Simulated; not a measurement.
# InReSe4: one candidate of a structure search, part 2 of 2

Aim: relax a trial structure of InReSe4 and see where it ends.

DFT PBE, scalar-relativistic, plane waves, PAW.

## (3) Final relaxation

input.yaml

```yaml
crystal:
  lattice:
    - [0.0, 4.17458363, 4.17458363]
    - [4.17458363, 0.0, 4.17458363]
    - [4.17458363, 4.17458363, 0.0]
  atoms:
    - { symbol: In, position: [0.5, 0.5, 0.5] }
    - { symbol: Re, position: [0.25, 0.25, 0.25], spin: 4.48 }
    - { symbol: Se, position: [0.87617178, 0.37148467, 0.87617178] }
    - { symbol: Se, position: [0.87617178, 0.87617178, 0.37148467] }
    - { symbol: Se, position: [0.87617178, 0.87617178, 0.87617178] }
    - { symbol: Se, position: [0.37148467, 0.87617178, 0.87617178] }
basis:
  ecutwfc: 420
kpoints:
  mp_grid: { grid: [8, 8, 8] }
hamiltonian:
  xc: pbe
scf:
  occupations: { method: gaussian, width: 0.1 }
output:
  forces: true
  stress: true
  eigenvalues: true
  populations: true
  write_density: true
  write_potential: true
  elf: true
  volumetric_format: npy
magnetization:
  spin_polarized: true
relax:
  adjacent_minimum: "off"
  f_tol: 0.01
  max_steps: 80
  cell: { stress_tol: 0.05 }
```

Run with:

```bash
> dft run input.yaml --threads 1 --pin off --max-ram 2560MiB --backend cpu --events-out ev --progress --plain --runs-dir out
```

Log:

```text
Warning: RAYON_NUM_THREADS=1 ignored (pool sized by the plan → 1); use --threads N
Engine: dft, aarch64-unknown-linux-gnu
Pseudopotentials: kind: paw
Pseudopotential: In, paw, valence charge 13, recommended cutoff 420 eV (normal), In.paw
Pseudopotential: Re, paw, valence charge 15, recommended cutoff 420 eV (normal), Re.paw
Pseudopotential: Se, paw, valence charge 16, recommended cutoff 420 eV (normal), Se.paw
Functional definition: PBE
  parameter kappa = 0.804
  parameter beta = 0.06672455060314922
  exchange = pbe_x(kappa = kappa, mu = beta*pi^2/3)
  correlation = pbe_c(beta = beta)
Crystal: 6 atoms, lattice volume = 145.502 Å³
Basis set: ecut = 420 eV, 2741 PW (Γ), exchange–correlation on 80×80×80 points (8 copies of the dense FFT grid, shifted against one another)
Bands: 58, of which v1, the nominal top of the filled ones, is band 46 counted from 1 (45 counted from 0)
Symmetry: 24 space group operations
Space group: F-43m (ITA 216), of the structure as read, at distance tolerance 5.3e-5 Å
Magnetic group: BNS 216.74 (UNI 1576), of the structure as read, at distance tolerance 5.3e-5 Å
k-points: 29 of 512 (time reversal used)
Non-local potential: In, projectors of the file, l = 0: 2, l = 1: 2, l = 2: 2, l = 3: 2
Non-local potential: Re, projectors of the file, l = 0: 3, l = 1: 2, l = 2: 2, l = 3: 1
Non-local potential: Se, projectors of the file, l = 0: 2, l = 1: 2, l = 2: 3, l = 3: 1
PAW form: soft (Blöchl's): semilocal exchange-correlation on the pseudo side does not see the compensation charge
PAW one-centre angular grid: In, 590 points (default); XC on 64 Gauss nodes
PAW one-centre angular grid: Re, 590 points (default); XC on 64 Gauss nodes
PAW one-centre angular grid: Se, 590 points (default); XC on 64 Gauss nodes
Initial density: superposition of atomic densities (chi_scale 0.1, normalization cell, long waves kept (reshape's long-wave potential 0.01 eV rms))
Starting moments: Σ|m| = 4.48 μB on 1 of 6 sites
Initial wavefunctions: pseudopotential atomic-orbital guess
Functional: x = pbe(κ = 0.804, μ = 0.2195149727645171), c = pbe(β = 0.06672455060314922)
SCF iter   1: F=—  HF=-38336.136054 eV  |F-HF|=—  |Δ(HF+E_count)|=         —  Δρ=2.37e-2 (↑1.84e-2 ↓2.37e-2)  dr2=7.95e0  dr2_m=2.10e-2  M=4.325 μB ∫|m|=4.395 μB  β_m=0.30  ethr=3.10e-3  ⟨swp⟩=7.9  Hψ=11837  notcnv=0
Mixer restart at iter 1: flushing history
preconditioner: auto → Kerker (q_TF=auto, 2.528 Å⁻¹)  [metal: Δε(μ)=0.037 eV  Ē_g=10.406 eV  σ=0.100 eV  W_gap=0.20  n_scr=50 (ndim 8)  ℏωp=20.4 eV  f_vac=0.000  D(μ)=3.91/eV (n_scr^D=26)]
spin=Collinear: Kerker preconditioning applied to the charge; magnetization (m = ρ↑ − ρ↓) channel mixes plain (no charge-response kernel on spin).
SCF iter   2: F=—  HF=-38335.732563 eV  |F-HF|=—  |Δ(HF+E_count)|=   4.03e-1  Δρ=1.63e-2 (↑1.34e-2 ↓1.63e-2)  dr2=4.10e0  dr2_m=9.90e-3  M=4.357 μB ∫|m|=4.416 μB  β_m=0.62  ethr=3.10e-3  ⟨swp⟩=2.0  Hψ=4340  notcnv=0  defer=194
SCF iter   3: F=—  HF=-38334.967812 eV  |F-HF|=—  |Δ(HF+E_count)|=   7.65e-1  Δρ=4.76e-3 (↑4.35e-3 ↓4.76e-3)  dr2=1.47e-1  dr2_m=3.39e-3  M=4.669 μB ∫|m|=4.727 μB  β_m=0.69  ethr=3.10e-3  ⟨swp⟩=2.2  Hψ=4316  notcnv=0  defer=196
SCF iter   4: F=—  HF=-38335.043000 eV  |F-HF|=—  |Δ(HF+E_count)|=         —  Δρ=3.71e-3 (↑1.74e-3 ↓3.71e-3)  dr2=5.47e-2  dr2_m=5.15e-3  M=4.803 μB ∫|m|=4.861 μB  β_m=0.69  ethr=1.59e-4  ⟨swp⟩=2.0  Hψ=5242  notcnv=0  defer=217
Mixer restart at iter 4: flushing history
SCF iter   5: F=—  HF=-38335.039772 eV  |F-HF|=—  |Δ(HF+E_count)|=   3.23e-3  Δρ=1.76e-3 (↑9.92e-4 ↓1.76e-3)  dr2=1.58e-2  dr2_m=1.27e-3  M=4.826 μB ∫|m|=4.889 μB  β_m=0.84  ethr=5.94e-5  ⟨swp⟩=2.4  Hψ=4799  notcnv=0  defer=217
SCF iter   6: F=—  HF=-38335.036711 eV  |F-HF|=—  |Δ(HF+E_count)|=   3.06e-3  Δρ=3.89e-4 (↑3.89e-4 ↓3.25e-4)  dr2=1.32e-3  dr2_m=2.43e-5  M=4.847 μB ∫|m|=4.913 μB  β_m=0.76  ethr=1.72e-5  ⟨swp⟩=2.3  Hψ=5897  notcnv=0  defer=217
SCF iter   7: F=—  HF=-38335.036031 eV  |F-HF|=—  |Δ(HF+E_count)|=   6.80e-4  Δρ=2.71e-4 (↑2.04e-4 ↓2.71e-4)  dr2=8.02e-4  dr2_m=4.22e-6  M=4.847 μB ∫|m|=4.914 μB  β_m=0.88  ethr=1.43e-6  ⟨swp⟩=2.0  Hψ=5997  notcnv=0  defer=217
SCF iter   8: F=—  HF=-38335.036102 eV  |F-HF|=—  |Δ(HF+E_count)|=   7.09e-5  Δρ=9.33e-5 (↑8.07e-5 ↓9.33e-5)  dr2=1.32e-4  dr2_m=6.74e-7  M=4.851 μB ∫|m|=4.917 μB  β_m=0.94  ethr=8.72e-7  ⟨swp⟩=2.0  Hψ=4788  notcnv=0  defer=217
SCF iter   9: F=—  HF=-38335.036074 eV  |F-HF|=—  |Δ(HF+E_count)|=   2.78e-5  Δρ=2.49e-5 (↑2.34e-5 ↓2.49e-5)  dr2=1.09e-5  dr2_m=2.87e-8  M=4.852 μB ∫|m|=4.919 μB  β_m=0.97  ethr=1.44e-7  ⟨swp⟩=2.0  Hψ=3720  notcnv=0  defer=217
SCF iter  10: F=—  HF=-38335.036071 eV  |F-HF|=—  |Δ(HF+E_count)|=   3.08e-6  Δρ=6.44e-6 (↑5.59e-6 ↓6.44e-6)  dr2=4.79e-7  dr2_m=2.35e-9  M=4.853 μB ∫|m|=4.919 μB  β_m=0.98  ethr=1.19e-8  ⟨swp⟩=2.0  Hψ=4013  notcnv=0  defer=217
SCF iter  11: F=—  HF=-38335.036071 eV  |F-HF|=—  |Δ(HF+E_count)|=   3.14e-8  Δρ=1.89e-6 (↑1.89e-6 ↓1.87e-6)  dr2=3.27e-8  dr2_m=8.18e-11  M=4.853 μB ∫|m|=4.919 μB  β_m=0.98  ethr=5.21e-10  ⟨swp⟩=2.2  Hψ=5173  notcnv=0  defer=217
SCF iter  12: F=-38335.036071 eV  HF=-38335.036071 eV  |F-HF|=2.17e-9  |Δ(HF+E_count)|=   1.76e-9  Δρ=7.17e-7 (↑5.51e-7 ↓7.17e-7)  dr2=3.46e-9  dr2_m=4.88e-11  M=4.853 μB ∫|m|=4.919 μB  ethr=3.55e-11  ⟨swp⟩=11.4  Hψ=21503  notcnv=0
SCF 1 converged in 12 iterations: F = -38335.036071 eV  dr2 = 3.46e-9
relax step   1: F+E_penalty+E_count = -38335.03607136 eV  Δ(F+E_penalty+E_count) = +0.000e0 eV  max|allowed force component| = 1.844e-2 eV/Å  Δτ_max = 0.0000 Å  P = -1.792 GPa  Ω = 145.502 Å³  (12 SCF iters, dr2 threshold 1.00e-7 eV, accepted)
[... 18 lines left out ...]
relax step   2: F+E_penalty+E_count = -38335.07571663 eV  Δ(F+E_penalty+E_count) = -3.965e-2 eV  max|allowed force component| = 2.047e-2 eV/Å  Δτ_max = 0.0016 Å  P = -0.208 GPa  Ω = 139.529 Å³  energy of the carried Pulay correction = +1.056e-3 eV  (9 SCF iters, dr2 threshold 6.00e-7 eV, accepted)
[... 13 lines left out ...]
relax step   3: F+E_penalty+E_count = -38335.07660606 eV  Δ(F+E_penalty+E_count) = -8.894e-4 eV  max|allowed force component| = 6.346e-3 eV/Å  Δτ_max = 0.0056 Å  P = +0.011 GPa  Ω = 138.755 Å³  energy of the carried Pulay correction = +1.197e-3 eV  (8 SCF iters, dr2 threshold 1.08e-7 eV, accepted)
[... 13 lines left out ...]
relax step   4: F+E_penalty+E_count = -38335.07538588 eV  Δ(F+E_penalty+E_count) = +1.220e-3 eV  max|allowed force component| = 6.348e-3 eV/Å  Δτ_max = 0.0000 Å  P = +0.012 GPa  Ω = 138.755 Å³  stress off target by 1.18e-2 GPa  SCF on the basis re-selected at this cell (its energy is not comparable with the rows above)  (8 SCF iters)
basis re-selected at this cell: Δ(F+E_penalty+E_count) = +1.220e-3 eV, ΔP = +0.000 GPa vs the last step (what re-selecting the basis moved, of the pressure what is left beyond the Pulay correction that the steps carried, after the strain that the cell walked since its last selection, with what the two solves' SCF thresholds leave and, on support functions, any second-order correction that the steps lacked; it is no measure of the basis error at this ecutwfc). This SCF's stress stands 1.18e-2 GPa from its target on what of the cell is left free (relax.cell.stress_tol is 5.00e-2 GPa) and its largest allowed force component is 6.35e-3 eV/Å (relax.f_tol is 1.00e-2 eV/Å): within both
SCF converged after 8 iterations
Magnetization: 4.5763 μB (48.2882 up, 43.7118 down)
Absolute magnetization: 4.6725 μB (∫|ρ↑−ρ↓|, with the PAW one-centre terms)
Spin contamination: 0.3614 ħ² per cell (⟨S²⟩ above its minimum at these occupations)
Per-site moments (μB) at R_I (Å): [(0.0642035053147783, 1.407135315399112), (3.944773108429146, 1.403727934488128), (0.02147209322358572, 1.1825455263354245), (0.021472093223585658, 1.1825455263354245), (0.021472093223585904, 1.1825455263354245), (0.02147209322358561, 1.1825455263354245)]
Free energy (F): -38335.075386 eV
Harris-Foulkes:  -38335.075386 eV  (|F-HF|=2.18e-11)
Internal energy: -38335.048979 eV  (E = F + TS)
E sigma→0 (E₀):  -38335.062182 eV
Entropy (-TS):   -0.026407 eV (-4.401 meV/atom)
Fermi energy:    10.964721 eV
--- Per-component energies (eV) ---
  E_band       = -1679.742939
  E_kinetic    = 1239.788715
  E_local      = -11353.060631  (includes V_loc(G=0)·N_el)
  E_nonlocal   = -1953.402646
  E_hartree    = 5373.390624
  E_xc         = -1029.120285
  E_vxc        = -786.764056  (∫ρ·V_xc dr)
  E_paw        = -20460.195730  (= ΣΔE_a)
  E_vpaw       = 426.916909  (= ΣTr[D̂ρ^β])
  E_aug_tail   = -0.002551  (compensation charges beyond the density's cutoff)
  E_ewald      = -10152.446474
  E_smearing   = -0.026407  (= −TS)
  E_closure    = -0.000000  (closes the sum)
  Σ components = -38335.075386   (vs F -38335.075386, Δ=0.00e0)
--- Forces (eV/Å), atoms counted from 1 ---
  atom   1  In    -0.00000000     0.00000000     0.00000000
  atom   2  Re     0.00000000    -0.00000000    -0.00000000
  atom   3  Se     0.00634778    -0.00634778     0.00634778
  atom   4  Se     0.00634778     0.00634778    -0.00634778
  atom   5  Se    -0.00634778    -0.00634778    -0.00634778
  atom   6  Se    -0.00634778     0.00634778     0.00634778
  max |Σ_I F_I| component: 7.03e-17 eV/Å
--- Stress (GPa, compression-positive) ---
        0.011795       0.000000       0.000000
        0.000000       0.011795      -0.000000
        0.000000      -0.000000       0.011795
  P = ⅓ Tr σ = 0.0118 GPa (0.118 kbar)
--- Band table (eV; the first three rows and the last of 58) ---
  k-point 0 ↑: bands = ["-70.0273", "-37.7014", "-37.6871", "-37.6871", "-37.6871", "-37.6672", "-37.6672", "-37.6639", "-37.6639", "-37.6639", "-37.6497", "-37.6497", "-37.6497", "-37.5760", "-37.5760", "-37.5760", "-37.5745", "-37.5745", "-37.5712", "-37.5712", "-37.5712", "-32.1510", "-32.1510", "-32.1510", "-4.8277", "-3.3957", "-3.3957", "-3.3957", "-3.3827", "-3.3827", "-1.3873", "-1.3873", "-1.3873", "3.2728", "5.3487", "5.3487", "5.3487", "6.1963", "6.4794", "6.4794", "9.1831", "9.1831", "9.1831", "10.0680", "10.0680", "10.6308", "11.8615", "11.8615", "11.8615", "11.8882", "11.8882", "11.8882", "12.9317", "12.9317", "12.9317", "18.4080", "18.7835", "18.7835"]
[... 3 lines left out ...]
--- Relaxed structure (3 steps of the walk, 3 accepted, 1 SCFs on fresh bases) ---
  F+E_penalty+E_count = -38335.07538588 eV   max|allowed force component| = 6.348e-3 eV/Å   (the final SCF, on the basis selected at the relaxed cell)
  cell:  # Å, volume = 138.7547 Å³
    - [2.5476860164477956e-33, 4.109028996169354, 4.109028996169354]
    - [4.109028996169354, 5.197279473553503e-33, 4.109028996169354]
    - [4.109028996169354, 4.109028996169354, -5.7068166768430604e-33]
  atoms:
    - { symbol: In, position: [0.5, 0.5, 0.5] }
    - { symbol: Re, position: [0.24999999999999994, 0.24999999999999994, 0.24999999999999994] }
    - { symbol: Se, position: [0.8766668790573107, 0.3699993628280678, 0.8766668790573108] }
    - { symbol: Se, position: [0.8766668790573107, 0.8766668790573107, 0.3699993628280678] }
    - { symbol: Se, position: [0.8766668790573107, 0.8766668790573107, 0.8766668790573107] }
    - { symbol: Se, position: [0.3699993628280678, 0.8766668790573107, 0.8766668790573108] }
--- Löwdin populations: 6 sites ---
  site symbol       q [e]    m [muB]
     0     In     13.1704     0.1075
     1     Re     14.4410     4.3525
     2     Se     16.0173     0.0192
     3     Se     16.0173     0.0192
     4     Se     16.0173     0.0192
     5     Se     16.0173     0.0192
  spilling = 0.003469 (of n_electrons = 92.000000)
```

It took 4.7 min on 1 thread of Arm Neoverse V1, shared host; peak memory 0.68 GiB.

Relaxation path:

| step | energy from step 1 (eV/cell) | largest force component (eV/Å) | pressure (GPa) | volume (Å³) |
| --- | --- | --- | --- | --- |
| 1 | 0.0000 | 0.0184 | -1.79 | 145.50 |
| 2 | -0.0396 | 0.0205 | -0.21 | 139.53 |
| 3 | -0.0405 | 0.0063 | 0.01 | 138.75 |
| 4 | -0.0393 | 0.0063 | 0.01 | 138.75 |

Step 1 is the start. Step 4 repeats the geometry before it on a plane-wave basis chosen anew for that cell, so its energy need not be comparable with the rows above.

Lengths and angles in the start's conventional setting:

|  | before | after | change |
| --- | --- | --- | --- |
| a (Å) | 8.349 | 8.218 | -1.6 % |
| b (Å) | 8.349 | 8.218 | -1.6 % |
| c (Å) | 8.349 | 8.218 | -1.6 % |
| volume (Å³/atom) | 24.25 | 23.13 | -4.6 % |
| shortest distance (Å) | 2.924 | 2.867 | -2.0 % |
| space group (0.01 Å) | F-43m | F-43m | same |

The run keeps the 24 symmetry operations of the start, so it could not have lowered the symmetry.

Site by site:

```
atom  moment in the atom's sphere (μB)  Löwdin electrons
 In1                              0.06             13.17
 Re2                              3.94             14.44
 Se3                              0.02             16.02
 Se4                              0.02             16.02
 Se5                              0.02             16.02
 Se6                              0.02             16.02
```

The Löwdin counts miss 0.32 of the 92 electrons, which the atomic orbitals do not span, so they are no charges.

The maps below are laid out on this run's own conventional cell (a, b, c = 8.218, 8.218, 8.218 Å).

Density in a lattice plane of the grid's cell (edges 8.22 and 8.22 Å, at 0.123 of the third edge), which holds Se.

Ten even steps from ' ' (0.08 e/Å³) to '@' (27.66 e/Å³):
```
                                          ..    
                                        --@@==  
                                        --@@==  
                                          ..    
                                                
                              ..                
                            ==@@--              
                            ==@@--              
                              ..                
                                                
                  ..                            
                --@@==                          
                --@@==                          
                  ..                            
                                                
      ..                                        
    ==@@--                                      
    ==@@--                                      
      ..                                        
                                                
```
Columns run along the first of these edges and rows up along the second, over one cell in 24 and 20 even steps from the bottom left corner. Atoms in the plane (fractional): Se at (0.12, 0.12), Se at (0.62, 0.62), Se at (0.38, 0.38), Se at (0.88, 0.88).

ELF in the same plane.

Ten even steps from '0' (0.10) to '9' (0.79):
```
522221000122221002799898
830001111122110003896259
940012222211000003895259
720122333210012222589999
311223332211378874347887
001233322102799998522221
011222221004995259830000
122111110003895269830001
222100012222589899720012
222100378875357887300122
221002799898522221000122
110003896259830001111122
000003895259940012222211
012222589999720122333210
378874347887311223332211
799998522221001233322102
995259830000011222221004
895269830001122111110003
589899720012222100012222
357887300122222100378875
```
Columns run along the first of these edges and rows up along the second, over one cell in 24 and 20 even steps from the bottom left corner. Atoms in the plane (fractional): Se at (0.12, 0.12), Se at (0.62, 0.62), Se at (0.38, 0.38), Se at (0.88, 0.88).

Both are smooth fields of the valence electrons: close to the nuclei they are not physical.

Spin density (up less down) in a lattice plane of the grid's cell (edges 8.22 and 8.22 Å, at 0.123 of the third edge), which holds Se.

Ten even steps from ' ' (-0.01 e/Å³) to '@' (0.29 e/Å³):
```
                                                
          ........                              
      ..::------::..                            
      ..--**##**==::..                          
    ..::==%%@@%%==::..                          
    ..::==**##**--..                            
      ..::------::..                            
        ........                                
                                                
                                                
                                                
                                  ........      
                              ..::------::..    
                              ..--**##**==::..  
                            ..::==%%@@%%==::..  
                            ..::==**##**--..    
                              ..::------::..    
                                ........        
                                                
                                                
```
Columns run along the first of these edges and rows up along the second, over one cell in 24 and 20 even steps from the bottom left corner. Atoms in the plane (fractional): Se at (0.12, 0.12), Se at (0.62, 0.62), Se at (0.38, 0.38), Se at (0.88, 0.88).

The highest ELF values outside the cores: 0.81 beside Se, off the lines to its neighbours, 0.8 Å from Se.

## (4) Results

This closing draws on all 2 parts. Changes of volume or cell count from the first structure of part 1.

| quantity | value |
| --- | --- |
| symmetry at the end (tolerance 0.05 Å) | space group F-43m (No. 216) |
| conventional cell | a = 8.218 Å, b = 8.218 Å, c = 8.218 Å, α = 90.00°, β = 90.00°, γ = 90.00° |
| volume | 23.13 Å³/atom |
| energy over the elements | +1.20 eV/atom |
| gap on the mesh | none (metal) |
| total moment | 4.58 μB/cell |

**Reading.** The space group F-43m (No. 216) is kept, and the volume per atom shrinks by 4.6 % from the first guess. With a positive formation energy it can't be a ground state. No finished test with a distortion of lower symmetry is shown, so the end may be a saddle point. The runs treat Re without spin-orbit coupling. Other magnetic orders were not searched.
